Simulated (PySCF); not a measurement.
# [(NH3)FFe(mu-H)2Fe(NH3)F]2+: magnetic exchange, part 2 of 2

PySCF 2.14.0. Atoms count from 0. Earlier steps stand in the parts before.

## 4. Magnetic exchange: M06-2X/def2-SVP in water

Job settings and geometry (Å):

```
{"job": {"kind": "bs", "xc": "M06-2X", "basis": "def2-SVP", "grid": 2, "solvent": "water"}, "charge": 2, "high_spin_multiplicity": 11, "spin_sites": [[[0], 5], [[1], 5]]}
Fe    -1.194800    -0.000000    -0.000000
Fe     1.194800    -0.000000    -0.000000
H     -0.000000     1.062600    -0.000000
H     -0.000000    -1.062600    -0.000000
N     -2.264200    -0.000000     1.594600
H     -1.963900     0.732100     2.238200
H     -3.247800     0.160500     1.377000
H     -2.194700    -0.892600     2.083300
F     -2.197400    -0.000000    -1.494900
N      2.264200    -0.000000    -1.594600
H      2.973700     0.732100    -1.560900
H      2.742800    -0.892600    -1.715700
H      1.689800     0.160500    -2.422000
F      2.197400    -0.000000     1.494900
```

Level: M06-2X/def2-SVP high-spin and broken-symmetry single points, IEF-PCM water.

What it wrote:

```text
high-spin state, multiplicity 11
final grid: 114680 points
cycle   1  E = -2840.3104959175  dE = -1.142e-02  |g| = 1.137e-01  |ddm| = 2.351e-01
cycle   2  E = -2840.3045497152  dE =  5.946e-03  |g| = 1.685e-01  |ddm| = 2.117e-01
cycle   3  E = -2840.3156233883  dE = -1.107e-02  |g| = 2.378e-02  |ddm| = 1.306e-01
cycle   4  E = -2840.3158698608  dE = -2.465e-04  |g| = 1.080e-02  |ddm| = 2.583e-02
cycle   5  E = -2840.3159280123  dE = -5.815e-05  |g| = 1.584e-03  |ddm| = 1.404e-02
cycle   6  E = -2840.3159304559  dE = -2.444e-06  |g| = 9.466e-04  |ddm| = 2.980e-03
cycle   7  E = -2840.3159312777  dE = -8.217e-07  |g| = 2.568e-04  |ddm| = 1.614e-03
cycle   8  E = -2840.3159313925  dE = -1.148e-07  |g| = 1.835e-04  |ddm| = 5.839e-04
cycle   9  E = -2840.3159314261  dE = -3.363e-08  |g| = 1.042e-04  |ddm| = 2.838e-04
cycle  10  E = -2840.3159314393  dE = -1.318e-08  |g| = 3.980e-05  |ddm| = 1.621e-04
cycle  11  E = -2840.3159314455  dE = -6.214e-09  |g| = 9.708e-06  |ddm| = 1.823e-04
converged SCF energy = -2840.3159314455

broken-symmetry state, M_S = 0, start: spins of the second site flipped
final grid: 114680 points
cycle   1  E = -2840.3418477822  dE = -5.240e-02  |g| = 5.974e-02  |ddm| = 3.436e-01
cycle   2  E = -2840.3465810041  dE = -4.733e-03  |g| = 4.973e-02  |ddm| = 1.221e-01
cycle   3  E = -2840.3482614516  dE = -1.680e-03  |g| = 3.157e-02  |ddm| = 6.161e-02
cycle   4  E = -2840.3495709487  dE = -1.309e-03  |g| = 1.477e-02  |ddm| = 5.758e-02
cycle   5  E = -2840.3499112724  dE = -3.403e-04  |g| = 6.900e-03  |ddm| = 2.888e-02
cycle   6  E = -2840.3500762553  dE = -1.650e-04  |g| = 1.765e-03  |ddm| = 3.477e-02
cycle   7  E = -2840.3500790158  dE = -2.760e-06  |g| = 8.724e-04  |ddm| = 2.529e-03
cycle   8  E = -2840.3500802398  dE = -1.224e-06  |g| = 2.051e-04  |ddm| = 2.266e-03
cycle   9  E = -2840.3500803573  dE = -1.175e-07  |g| = 9.593e-05  |ddm| = 7.475e-04
cycle  10  E = -2840.3500803723  dE = -1.492e-08  |g| = 7.835e-05  |ddm| = 2.170e-04
cycle  11  E = -2840.3500803783  dE = -6.045e-09  |g| = 3.165e-05  |ddm| = 1.120e-04
converged SCF energy = -2840.3500803783

<S^2> high spin = 30.0275, broken symmetry = 4.6802
E(HS) - E(BS) = 7494.82 cm-1
J_noodleman = -299.79 cm-1
J_unprojected = -249.83 cm-1
J_yamaguchi = -295.69 cm-1
```

Wall time 49 s (1 thread of Intel Xeon 6975P-C (Granite Rapids), shared host).

From this job:

| quantity | value |
| --- | --- |
| J (Yamaguchi) | -296 cm⁻¹ |
| low less high spin, projected | -25.4 kcal/mol |

## 5. Magnetic exchange: PBE0/def2-SVP, X2C in water

The job, as its differences from that of step 4:

```diff
@@ -1,2 +1,2 @@
-{"job": {"kind": "bs", "xc": "M06-2X", "basis": "def2-SVP", "grid": 2, "solvent": "water"}, "charge": 2, "high_spin_multiplicity": 11, "spin_sites": [[[0], 5], [[1], 5]]}
+{"job": {"kind": "bs", "xc": "PBE0", "basis": "def2-SVP", "grid": 1, "solvent": "water", "x2c": true}, "charge": 2, "high_spin_multiplicity": 11, "spin_sites": [[[0], 5], [[1], 5]]}
 Fe    -1.194800    -0.000000    -0.000000
```

With the program's defaults for keys left out, this is: PBE0/def2-SVP high-spin and broken-symmetry single points, scalar X2C, IEF-PCM water.

What it wrote:

```text
high-spin state, multiplicity 11
final grid: 55520 points
cycle   1  E = -2829.4583169796  dE =  2.310e+01  |g| = 4.551e+00  |ddm| = 2.223e+01
cycle   2  E = -2771.6141049855  dE =  5.784e+01  |g| = 8.904e+00  |ddm| = 2.671e+01
cycle   3  E = -2832.6367885316  dE = -6.102e+01  |g| = 5.638e+00  |ddm| = 1.730e+01
cycle   4  E = -2841.0302001603  dE = -8.393e+00  |g| = 5.135e+00  |ddm| = 2.674e+00
cycle   5  E = -2839.4528103286  dE =  1.577e+00  |g| = 5.153e+00  |ddm| = 2.034e+00
cycle   6  E = -2838.6267492124  dE =  8.261e-01  |g| = 5.251e+00  |ddm| = 1.548e+00
cycle   7  E = -2838.7493234366  dE = -1.226e-01  |g| = 5.250e+00  |ddm| = 1.445e+00
cycle   8  E = -2838.5536571837  dE =  1.957e-01  |g| = 5.317e+00  |ddm| = 8.062e-01
cycle   9  E = -2838.4950965966  dE =  5.856e-02  |g| = 5.305e+00  |ddm| = 5.259e-01
cycle  10  E = -2770.6250821442  dE =  6.787e+01  |g| = 1.162e+01  |ddm| = 2.143e+01
cycle  11  E = -2837.4043517318  dE = -6.678e+01  |g| = 4.326e+00  |ddm| = 1.679e+01
cycle  12  E = -2839.4928377534  dE = -2.088e+00  |g| = 5.005e+00  |ddm| = 1.158e+01
cycle  13  E = -2844.0463016673  dE = -4.553e+00  |g| = 4.353e+00  |ddm| = 3.804e+00
cycle  14  E = -2846.1687374789  dE = -2.122e+00  |g| = 3.758e+00  |ddm| = 2.332e+00
cycle  15  E = -2846.0807691973  dE =  8.797e-02  |g| = 3.788e+00  |ddm| = 1.770e+00
cycle  16  E = -2848.3269010147  dE = -2.246e+00  |g| = 3.538e+00  |ddm| = 1.770e+00
cycle  17  E = -2848.0558317397  dE =  2.711e-01  |g| = 3.513e+00  |ddm| = 1.279e+00
cycle  18  E = -2846.1845463129  dE =  1.871e+00  |g| = 4.315e+00  |ddm| = 1.445e+00
cycle  19  E = -2847.4065269966  dE = -1.222e+00  |g| = 3.813e+00  |ddm| = 6.349e-01
cycle  20  E = -2784.6869838961  dE =  6.272e+01  |g| = 1.031e+01  |ddm| = 1.535e+01
cycle  21  E = -2838.2036449428  dE = -5.352e+01  |g| = 3.920e+00  |ddm| = 1.365e+01
cycle  22  E = -2847.1652449307  dE = -8.962e+00  |g| = 3.586e+00  |ddm| = 7.566e+00
cycle  23  E = -2847.2391533041  dE = -7.391e-02  |g| = 3.581e+00  |ddm| = 6.679e-02
cycle  24  E = -2846.6071756223  dE =  6.320e-01  |g| = 3.664e+00  |ddm| = 1.075e+00
cycle  25  E = -2847.1973197610  dE = -5.901e-01  |g| = 3.630e+00  |ddm| = 1.119e+00
cycle  26  E = -2847.5676142411  dE = -3.703e-01  |g| = 3.611e+00  |ddm| = 1.068e+00
cycle  27  E = -2847.1598539624  dE =  4.078e-01  |g| = 3.570e+00  |ddm| = 1.180e+00
cycle  28  E = -2846.8876320988  dE =  2.722e-01  |g| = 3.711e+00  |ddm| = 6.888e-01
cycle  29  E = -2846.5986982760  dE =  2.889e-01  |g| = 3.725e+00  |ddm| = 2.710e-01
cycle  30  E = -2781.4557797751  dE =  6.514e+01  |g| = 1.049e+01  |ddm| = 1.557e+01
cycle  31  E = -2838.4002792275  dE = -5.694e+01  |g| = 3.839e+00  |ddm| = 1.397e+01
cycle  32  E = -2846.2967342025  dE = -7.896e+00  |g| = 3.843e+00  |ddm| = 7.553e+00
cycle  33  E = -2846.1656544079  dE =  1.311e-01  |g| = 3.830e+00  |ddm| = 5.100e-01
cycle  34  E = -2846.1335066704  dE =  3.215e-02  |g| = 3.838e+00  |ddm| = 4.404e-01
cycle  35  E = -2845.2991995230  dE =  8.343e-01  |g| = 4.073e+00  |ddm| = 1.626e+00
SCF not converged, last energy = -2845.2991995230
restart with level shift 0.3
final grid: 55520 points
cycle   1  E = -2832.8855003598  dE =  1.967e+01  |g| = 4.761e+00  |ddm| = 1.662e+01
cycle   2  E = -2795.4165687324  dE =  3.747e+01  |g| = 8.671e+00  |ddm| = 2.150e+01
cycle   3  E = -2830.9520875021  dE = -3.554e+01  |g| = 6.000e+00  |ddm| = 1.132e+01
cycle   4  E = -2837.8844968221  dE = -6.932e+00  |g| = 5.352e+00  |ddm| = 2.238e+00
cycle   5  E = -2839.2369742772  dE = -1.352e+00  |g| = 5.154e+00  |ddm| = 9.898e-01
cycle   6  E = -2841.3413676650  dE = -2.104e+00  |g| = 4.927e+00  |ddm| = 5.555e-01
cycle   7  E = -2841.6014946561  dE = -2.601e-01  |g| = 4.945e+00  |ddm| = 1.874e-01
cycle   8  E = -2842.0917452822  dE = -4.903e-01  |g| = 4.912e+00  |ddm| = 2.781e-01
cycle   9  E = -2843.0942365866  dE = -1.002e+00  |g| = 4.786e+00  |ddm| = 4.140e-01
cycle  10  E = -2816.8237086006  dE =  2.627e+01  |g| = 6.302e+00  |ddm| = 1.818e+01
...
cycle  22  E = -2854.6983664349  dE = -1.404e-05  |g| = 1.317e-03  |ddm| = 5.139e-03
cycle  23  E = -2854.6983727986  dE = -6.364e-06  |g| = 8.868e-04  |ddm| = 3.355e-03
cycle  24  E = -2854.6983761131  dE = -3.315e-06  |g| = 6.466e-04  |ddm| = 2.619e-03
cycle  25  E = -2854.6983776849  dE = -1.572e-06  |g| = 4.792e-04  |ddm| = 1.902e-03
cycle  26  E = -2854.6983783405  dE = -6.556e-07  |g| = 2.729e-04  |ddm| = 1.242e-03
cycle  27  E = -2854.6983785810  dE = -2.405e-07  |g| = 1.544e-04  |ddm| = 7.581e-04
cycle  28  E = -2854.6983786695  dE = -8.849e-08  |g| = 9.916e-05  |ddm| = 4.643e-04
cycle  29  E = -2854.6983787026  dE = -3.310e-08  |g| = 6.281e-05  |ddm| = 2.778e-04
cycle  30  E = -2854.6983787152  dE = -1.261e-08  |g| = 3.664e-05  |ddm| = 1.694e-04
cycle  31  E = -2854.6983787200  dE = -4.792e-09  |g| = 2.349e-05  |ddm| = 1.052e-04
level shift removed, Fock matrix diagonalised once more
converged SCF energy = -2854.6983787200

broken-symmetry state, M_S = 0, start: spins of the second site flipped
final grid: 55520 points
cycle   1  E = -2854.7365410171  dE = -6.349e-02  |g| = 9.233e-02  |ddm| = 5.172e-01
cycle   2  E = -2854.7282814282  dE =  8.260e-03  |g| = 1.915e-01  |ddm| = 2.194e-01
cycle   3  E = -2854.7434599009  dE = -1.518e-02  |g| = 3.986e-02  |ddm| = 1.543e-01
cycle   4  E = -2854.7443397364  dE = -8.798e-04  |g| = 2.097e-02  |ddm| = 4.305e-02
cycle   5  E = -2854.7448279026  dE = -4.882e-04  |g| = 6.961e-03  |ddm| = 4.912e-02
cycle   6  E = -2854.7448730588  dE = -4.516e-05  |g| = 3.546e-03  |ddm| = 1.484e-02
cycle   7  E = -2854.7448822431  dE = -9.184e-06  |g| = 4.620e-04  |ddm| = 6.462e-03
cycle   8  E = -2854.7448825498  dE = -3.067e-07  |g| = 1.602e-04  |ddm| = 1.092e-03
cycle   9  E = -2854.7448825780  dE = -2.817e-08  |g| = 2.676e-04  |ddm| = 5.094e-04
cycle  10  E = -2854.7448826085  dE = -3.057e-08  |g| = 8.193e-05  |ddm| = 2.312e-04
cycle  11  E = -2854.7448826197  dE = -1.111e-08  |g| = 4.044e-05  |ddm| = 2.436e-04
cycle  12  E = -2854.7448826212  dE = -1.499e-09  |g| = 2.160e-05  |ddm| = 7.970e-05
converged SCF energy = -2854.7448826212

<S^2> high spin = 30.0171, broken symmetry = 4.4408
E(HS) - E(BS) = 10206.43 cm-1
J_noodleman = -408.26 cm-1
J_unprojected = -340.21 cm-1
J_yamaguchi = -399.06 cm-1
```

Wall time 63 s (1 thread of Intel Xeon 6975P-C (Granite Rapids), shared host).

Key values:

| quantity | value |
| --- | --- |
| J (Yamaguchi) | -399 cm⁻¹ |
| low less high spin, projected | -34.2 kcal/mol |

## 6. Magnetic exchange: PBE0/def2-SPV in water

The job, as its differences from that of step 5:

```diff
@@ -1,2 +1,2 @@
-{"job": {"kind": "bs", "xc": "PBE0", "basis": "def2-SVP", "grid": 1, "solvent": "water", "x2c": true}, "charge": 2, "high_spin_multiplicity": 11, "spin_sites": [[[0], 5], [[1], 5]]}
+{"job": {"kind": "bs", "xc": "PBE0", "basis": "def2-SPV", "grid": 1, "solvent": "water"}, "charge": 2, "high_spin_multiplicity": 11, "spin_sites": [[[0], 5], [[1], 5]]}
 Fe    -1.194800    -0.000000    -0.000000
```

Method: PBE0/def2-SPV high-spin and broken-symmetry single points, IEF-PCM water.

What it wrote:

```text
KeyError: 'Basis set def2-SPV does not exist'
```

Hardware: 1 thread of Intel Xeon 6975P-C (Granite Rapids), shared host.

Why it failed: The input was refused with the message shown. Cure: check the setting that the message names.

## 7. Spin gaps side by side

J for H = −2J S1·S2; the gap is low spin less high spin (projected; unprojected where the broken-symmetry state collapsed; or NEVPT2):

| step | level | geometry | J (cm⁻¹) | gap (kcal/mol) | time |
| --- | --- | --- | --- | --- | --- |
| 2 | PBE0/def2-SVP in water | one | -407 | -34.9 | 74 s |
| 4 | M06-2X/def2-SVP in water | one | -296 | -25.4 | 49 s |
| 5 | PBE0/def2-SVP, X2C in water | one | -399 | -34.2 | 63 s |

## 8. What came out

The summary covers parts 1 to 2.

```
                                                      quantity                                                                  value
                J (Yamaguchi) (step 2, PBE0/def2-SVP in water)                                                              -407 cm⁻¹
low less high spin, projected (step 2, PBE0/def2-SVP in water)                                                         -34.9 kcal/mol
                                                             J  -407 (PBE0/def2-SVP in water) to -296 cm⁻¹ (M06-2X/def2-SVP in water)
                                                          runs                                     1 failed, 0 ended on unsound input
```

**Reading.** Step 3 is set aside for J and the spin gap: the CI did not converge. The levels with a meaningful J put the low-spin state lower (antiferromagnetic coupling), from -407 to -296 cm⁻¹.
